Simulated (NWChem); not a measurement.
```
               SMILES  formula       geometry optimised at
-  ------------------  -------  --------------------------
A     C1CCS(=O)(=O)C1  C4H8O2S  B3LYP/6-31G* (spherical d)
B           C1CC=CC=1     C5H6         PBE-D3(BJ)/def2-SVP
C  [C]([GaH2])(F)(F)F  CH2F3Ga               PBE0/def2-SVP
D     [SiH2]([SiH3])N   Si2NH7               PBE0/def2-SVP
```

### Question
Rank by dipole moment, lowest first, as NWChem gives it at PBE0/6-311G**. Flexible species stand in one conformer each, which need not be the lowest.

### Answer
B (0.51 D), D (1.26 D), C (2.04 D), A (5.67 D)
